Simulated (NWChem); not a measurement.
```json
[
 {"": "A", "SMILES": "O=S(F)F", "formula": "SOF2", "geometry optimised at": "PBE0/def2-SVP"},
 {"": "B", "SMILES": "FC[SiH2][SiH2]F", "formula": "CH6F2Si2", "geometry optimised at": "PBE0/def2-SVP"},
 {"": "C", "SMILES": "O[Si@@](Cl)([SiH3])F", "formula": "Si2H4OClF", "geometry optimised at": "PBE0/def2-SVP"},
 {"": "D", "SMILES": "C(CC)=C", "formula": "C4H8", "geometry optimised at": "PBE0/def2-SVP"}
]
```

Task: Rank by solvation free energy in water, lowest first, as NWChem gives it at PBE0/def2-SVP with SMD on gas-phase geometries. Flexible species stand in one conformer each, which need not be the lowest.

Result: C (-2.8 kcal/mol), A (-1.0 kcal/mol), B (0.5 kcal/mol), D (1.5 kcal/mol)
